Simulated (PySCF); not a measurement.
# C₅H₉FS: runs on many settings, part 2 of 2

PySCF 2.14.0. Atoms count from 0. The steps go on from the part before.

### 6 J couplings: PBE0/6-31++G**

The job: settings as JSON, then the geometry in Å.

```
{"job": {"kind": "j", "xc": "PBE0", "basis": "6-31++G**"}, "charge": 0, "multiplicity": 1}
C      1.505833     0.819791     0.454398
C      1.293452    -0.358432    -0.488168
C     -0.007541    -1.123015    -0.217153
C     -1.228385    -0.282089    -0.483226
F     -1.265948     0.170667    -1.768100
C     -1.833732     0.617179     0.524160
S     -2.820728    -0.853948     0.157293
H      1.472140     0.495053     1.492405
H      0.746793     1.583293     0.302341
H      2.478355     1.269752     0.271095
H      1.288070    -0.002875    -1.520217
H      2.121502    -1.061303    -0.380363
H     -0.049108    -1.999421    -0.868555
H     -0.044227    -1.464245     0.818600
H     -2.260238     1.549819     0.178483
H     -1.403836     0.648717     1.515596
```

Level: PBE0/6-31++G** indirect spin-spin coupling, non-relativistic, gas phase.

Standard output:

```text
coarse grid: 13720 points
cycle   1  E = -693.4897088300  dE =  8.416e-01  |g| = 5.216e-01  |ddm| = 4.681e+00
cycle   2  E = -693.4542290881  dE =  3.548e-02  |g| = 7.034e-01  |ddm| = 1.924e+00
cycle   3  E = -693.5505016879  dE = -9.627e-02  |g| = 8.382e-02  |ddm| = 1.140e+00
cycle   4  E = -693.5519560297  dE = -1.454e-03  |g| = 2.842e-02  |ddm| = 2.366e-01
cycle   5  E = -693.5521421659  dE = -1.861e-04  |g| = 7.771e-03  |ddm| = 9.831e-02
cycle   6  E = -693.5521587050  dE = -1.654e-05  |g| = 2.681e-03  |ddm| = 3.437e-02
cycle   7  E = -693.5521605482  dE = -1.843e-06  |g| = 6.333e-04  |ddm| = 8.223e-03
final grid: 127744 points
cycle   8  E = -693.4953400230  dE = -3.622e-05  |g| = 1.069e-02  |ddm| = 1.531e-01
cycle   9  E = -693.4953038504  dE =  3.617e-05  |g| = 1.611e-02  |ddm| = 5.134e-02
cycle  10  E = -693.4953682449  dE = -6.439e-05  |g| = 1.427e-03  |ddm| = 4.002e-02
cycle  11  E = -693.4953687734  dE = -5.285e-07  |g| = 2.811e-04  |ddm| = 4.997e-03
cycle  12  E = -693.4953687924  dE = -1.905e-08  |g| = 6.280e-05  |ddm| = 8.157e-04
cycle  13  E = -693.4953687930  dE = -6.205e-10  |g| = 3.307e-05  |ddm| = 2.772e-04
cycle  14  E = -693.4953687933  dE = -2.462e-10  |g| = 5.623e-06  |ddm| = 1.126e-04
converged SCF energy = -693.4953687933

Indirect spin-spin couplings (Hz)
  i      j    bonds     total        FC       PSO       DSO        SD
  0 C    1 C    1     46.955    46.900    -0.137     0.192         -
  0 C    2 C    2     -1.694    -1.577    -0.143     0.026         -
  0 C    3 C    3      1.056     1.042    -0.047     0.061         -
  0 C    4 F    4     -0.323    -0.356     0.136    -0.030    -0.072
  0 C    5 C    4      0.223     0.211    -0.036     0.047         -
  0 C    7 H    1    138.692   136.978     1.009     0.705         -
  0 C    8 H    1    140.347   138.649     0.952     0.746         -
  0 C    9 H    1    139.527   137.857     1.022     0.648         -
  0 C   10 H    2     -3.589    -3.620     0.170    -0.138         -
  0 C   11 H    2     -4.194    -4.190     0.175    -0.179         -
  0 C   12 H    3      7.764     7.901     0.267    -0.404         -
  0 C   13 H    3      2.401     2.315     0.012     0.074         -
  0 C   15 H    5      0.429     0.323    -0.153     0.259         -
  1 C    2 C    1     44.934    44.964    -0.274     0.243         -
  1 C    3 C    2     -3.005    -3.009    -0.083     0.087         -
  1 C    4 F    3      0.509     1.062    -0.585     0.114    -0.082
  1 C    5 C    3      0.411     0.402     0.008     0.001         -
  1 C    6 S    3      0.484     0.484     0.018    -0.018         -
  1 C    7 H    2     -4.033    -4.075     0.174    -0.132         -
  1 C    8 H    2     -4.029    -4.089     0.159    -0.098         -
  1 C    9 H    2     -3.339    -3.384     0.198    -0.153         -
  1 C   10 H    1    147.468   145.851     0.673     0.943         -
  1 C   11 H    1    145.891   144.200     0.809     0.882         -
  1 C   12 H    2     -3.131    -3.209     0.116    -0.038         -
  1 C   13 H    2     -3.832    -3.913     0.126    -0.044         -
  1 C   14 H    4     -0.253    -0.212     0.133    -0.174         -
  2 C    3 C    1     64.117    64.876    -1.116     0.357         -
  2 C    4 F    2     20.958    22.772    -2.414     0.081     0.518
  2 C    5 C    2      0.787     0.947    -0.179     0.018         -
  2 C    6 S    2      1.216     1.517    -0.302     0.001         -
  2 C    7 H    3      2.504     2.444    -0.060     0.120         -
  2 C    8 H    3      1.330     1.320    -0.046     0.056         -
  2 C    9 H    3      8.780     8.918     0.231    -0.369         -
  2 C   10 H    2     -3.980    -4.065     0.075     0.010         -
  2 C   11 H    2     -2.755    -2.818     0.077    -0.014         -
  2 C   12 H    1    151.210   149.577     0.588     1.045         -
  2 C   13 H    1    150.580   148.938     0.564     1.078         -
  2 C   14 H    3     -0.112     0.040     0.223    -0.376         -
  2 C   15 H    3      1.044     0.990    -0.084     0.138         -
  3 C    4 F    1   -233.180  -241.621    -1.103     1.267     8.277
  3 C    5 C    1     44.230    46.077    -2.197     0.350         -
  3 C    6 S    1     -8.854    -8.220    -0.693     0.058         -
  3 C    9 H    4     -0.298    -0.280     0.158    -0.177         -
  3 C   10 H    3      2.586     2.450    -0.102     0.239         -
  3 C   11 H    3     10.064    10.090     0.234    -0.260         -
  3 C   12 H    2     -9.080    -9.132    -0.204     0.256         -
  3 C   13 H    2     -0.264    -0.431    -0.117     0.285         -
  3 C   14 H    2     -3.772    -3.628    -0.146     0.002         -
  3 C   15 H    2     -0.112    -0.017    -0.134     0.039         -
  4 F    5 C    2     10.729    15.842    -4.688     0.013    -0.439
  4 F    6 S    2     17.118     8.144     7.936    -0.027     1.065
  4 F    8 H    5      0.265     0.008    -0.172     0.668    -0.239
  4 F    9 H    5     -0.294    -0.097     0.543    -0.670    -0.070
  4 F   10 H    4      0.854     0.794    -1.213     1.445    -0.172
  4 F   11 H    4     -0.345     0.129     0.714    -1.062    -0.126
  4 F   12 H    3      2.002     1.677     0.515     0.147    -0.337
  4 F   13 H    3     26.151    27.537     0.354    -1.817     0.078
  4 F   14 H    3      1.517     2.246    -0.513     0.398    -0.616
  4 F   15 H    3     -3.780    -2.438     0.301    -1.766     0.123
  5 C    6 S    1     -6.174    -8.699     2.487     0.038         -
  5 C    8 H    5      1.010     0.750    -0.244     0.504         -
  5 C    9 H    5      0.277     0.285     0.151    -0.160         -
  5 C   12 H    3      6.089     6.258     0.238    -0.406         -
  5 C   13 H    3      0.829     0.739    -0.073     0.164         -
  5 C   14 H    1    177.789   176.667     0.098     1.023         -
  5 C   15 H    1    175.110   173.939     0.140     1.030         -
  6 S   10 H    4     -0.187    -0.083    -0.023    -0.081         -
  6 S   12 H    3      0.287     0.476    -0.177    -0.013         -
  6 S   13 H    3      0.300     0.201     0.073     0.026         -
  6 S   14 H    2      1.373     0.919     0.521    -0.067         -
  6 S   15 H    2      1.310     0.722     0.654    -0.066         -
  7 H    8 H    2    -14.596   -14.139     1.862    -2.319         -
  7 H    9 H    2    -15.959   -15.425     2.030    -2.565         -
  7 H   10 H    3     11.866    12.741     1.825    -2.700         -
  7 H   11 H    3      2.557     2.700     0.392    -0.535         -
  7 H   12 H    4     -0.608    -0.229     0.970    -1.349         -
  7 H   13 H    4      0.298    -0.266    -1.058     1.622         -
  7 H   15 H    6      0.683     0.079    -1.102     1.707         -
  8 H    9 H    2    -16.092   -15.603     1.949    -2.438         -
  8 H   10 H    3      4.110     4.093     0.087    -0.069         -
  8 H   11 H    3     12.423    13.309     1.823    -2.709         -
  8 H   12 H    4     -0.970    -0.511     1.108    -1.567         -
  8 H   13 H    4     -0.312    -0.217     0.322    -0.417         -
  8 H   14 H    6      0.492     0.039    -0.786     1.238         -
  8 H   15 H    6      0.841     0.173    -1.169     1.837         -
  9 H   10 H    3      2.305     2.419     0.307    -0.422         -
  9 H   11 H    3      3.958     4.041     0.242    -0.325         -
  9 H   12 H    4      0.827     1.243     1.177    -1.592         -
  9 H   13 H    4     -0.632    -0.257     0.959    -1.334         -
  9 H   14 H    6     -0.192    -0.015     0.534    -0.712         -
 10 H   11 H    2    -15.929   -15.582     1.688    -2.035         -
 10 H   12 H    3      2.423     2.342     0.158    -0.077         -
 10 H   13 H    3     11.151    11.931     1.763    -2.543         -
 10 H   14 H    5     -0.161     0.005     0.400    -0.566         -
 10 H   15 H    5     -0.213     0.030     0.613    -0.856         -
 11 H   12 H    3      3.871     3.745     0.020     0.106         -
 11 H   13 H    3      2.715     2.704     0.242    -0.231         -
 11 H   14 H    5     -0.387     0.020     0.945    -1.352         -
 12 H   13 H    2    -16.528   -16.392     1.560    -1.696         -
 12 H   14 H    4      1.233     1.897     1.267    -1.931         -
 12 H   15 H    4     -0.667    -0.209     0.997    -1.454         -
 13 H   14 H    4     -0.327     0.179     1.038    -1.544         -
 13 H   15 H    4      0.656    -0.001    -1.051     1.708         -
 14 H   15 H    2     -6.249    -5.859     2.105    -2.496         -
```

Wall time 36 s (1 thread of Arm Neoverse V1, shared host); peak memory 0.88 GiB.

This basis has no tight s functions, so the Fermi-contact terms are rough.

A choice of the couplings up to four bonds, sorted by the number of bonds, with means over like pairs; isotopes 13C, 19F, 1H, 33S:

| pair | bonds | J (Hz) | Fermi contact (Hz) | dihedral (°) |
| --- | --- | --- | --- | --- |
| C3–F4 | 1 | -233.2 | -241.6 | – |
| C5–H14 | 1 | 177.8 | 176.7 | – |
| C5–H15 | 1 | 175.1 | 173.9 | – |
| C2–H12 | 1 | 151.2 | 149.6 | – |
| C2–H13 | 1 | 150.6 | 148.9 | – |
| C1–H10 | 1 | 147.5 | 145.9 | – |
| C1–H11 | 1 | 145.9 | 144.2 | – |
| C0–H7 | 1 | 139.5 | 137.8 | – |
| C2–C3 | 1 | 64.1 | 64.9 | – |
| C2–F4 | 2 | 21.0 | 22.8 | – |
| F4–S6 | 2 | 17.1 | 8.1 | – |
| H12–H13 | 2 | -16.5 | -16.4 | – |
| H10–H11 | 2 | -15.9 | -15.6 | – |
| H7–H8 | 2 | -15.5 | -15.1 | – |
| F4–C5 | 2 | 10.7 | 15.8 | – |
| C3–H12 | 2 | -9.1 | -9.1 | – |
| H14–H15 | 2 | -6.2 | -5.9 | – |
| C0–H11 | 2 | -4.2 | -4.2 | – |
| F4–H13 | 3 | 26.2 | 27.5 | -179 |
| H10–H13 | 3 | 11.2 | 11.9 | -178 |
| C3–H11 | 3 | 10.1 | 10.1 | -174 |
| C0–H12 | 3 | 7.8 | 7.9 | -175 |
| H7–H11 | 3 | 6.3 | 6.7 | – |
| H7–H10 | 3 | 6.1 | 6.4 | – |
| C5–H12 | 3 | 6.1 | 6.3 | 153 |
| C2–H7 | 3 | 4.2 | 4.2 | – |
| H11–H12 | 3 | 3.9 | 3.7 | -54 |
| H12–H14 | 4 | 1.2 | 1.9 | – |

The spin-dipole term was solved for some atoms only; pairs without it lack that part.

The response was solved for the nuclei of C, F, H alone, so couplings that need other nuclei can be missing.

Quadrupole couplings from the field gradients of the same density:

```
atom  isotope  eQq/h (MHz)     η
  S6      33S         44.8  0.38
```

Shifts (PBE0/pcSseg-1, scaled to CDCl3) and these couplings together give the proton spectrum at 400 MHz below.

1H NMR δ 3.11 (m, 1H), 2.88 (ddd, J = 6.2, 1.5, 1.2 Hz, 1H), 2.26 (dd, J = 6.2, 3.8 Hz, 1H), 1.96 (m, 1H), 1.58 (m, 1H), 1.29 (m, 1H), 1.11 (t, J = 6.2 Hz, 3H).

### 7 Run by run: NMR shifts

Shifts (ppm) of some atoms, chosen among heavy atoms and hydrogens apart, with basis size and wall time:

| run | C3 | C2 | C5 | C1 | H10 | H13 | F4 | functions | time |
| --- | --- | --- | --- | --- | --- | --- | --- | --- | --- |
| PBE0/pcSseg-1 | 97.1 | 45.4 | 34.1 | 23.1 | 1.97 | 1.26 | -179.9 | 171 | 27 s |
| BLYP/6-31G* | 95.0 | 44.4 | 32.1 | 23.8 | 2.15 | 1.64 | -182.8 | 120 | 30 s |

### 8 Results

This closing draws on all 2 parts.

```
                                                              quantity                                            value
                                13C shifts against TMS (PBE0/pcSseg-1)                 97.1, 45.4, 34.1, 23.1, 15.7 ppm
1H shifts against TMS (PBE0/pcSseg-1, means over atoms taken as alike)     3.18, 2.94, 2.29, 1.97, 1.56, 1.26, 1.06 ppm
                              19F shifts against CFCl3 (PBE0/pcSseg-1)                                       -179.9 ppm
                                33S shifts against CS2 (PBE0/pcSseg-1)                                         -155 ppm
                                 surface potential, least and greatest                               -1.07 V and 1.08 V
                                       lowest singlet (PBE0/def2-SVPD)                      4.98 eV (249 nm), f = 0.000
                              brightest single state of those computed                      state 5, 7.21 eV, f = 0.089
                                                        lowest triplet                                          4.52 eV
                        largest coupling of the table (PBE0/6-31++G**)                         1J(C,F) C3–F4, -233.2 Hz
                                              range of the shift of F4                             -182.8 to -179.9 ppm
                                         property runs in this session  5, of which 1 failed and 0 gave unsound results
```

**Reading.** Single values in the summary come from the first run of each kind that ended normally (PBE0/pcSseg-1; PBE0/def2-SVPD; PBE0/6-31++G**), which need not be the best level. C3 (three-membered-ring carbon bearing a halogen) lies farthest downfield among carbon, at 97.1 ppm; deshielded by the electronegative neighbour. At PBE0/pcSseg-1: Shielding is most anisotropic at S6 (span 870 ppm, paramagnetic term -396 ppm). The lowest singlet, at 4.98 eV, is HOMO→LUMO 0.97 and is dark; of the 6 states computed, the strongest absorption comes from state 5 at 7.21 eV. The lowest triplet lies 0.46 eV below the lowest singlet (triplets in Tamm-Dancoff, singlets in full TDDFT). States above −ε(HOMO) lie where TDDFT describes them poorly and they hang on the basis; the brightest is among them. Of the pairs tabulated at PBE0/6-31++G**, C3–F4 couples most strongly (-233.2 Hz; Fermi contact -241.6 Hz). Couplings across rotatable bonds belong to this one conformer; where others are populated, the observed values are averages. Among the atoms with a shift in every run: Across the 2 runs the shift of F4 moves most, between -182.8 (BLYP/6-31G*) and -179.9 ppm (PBE0/pcSseg-1). Couplings from bases without tight functions are rough.
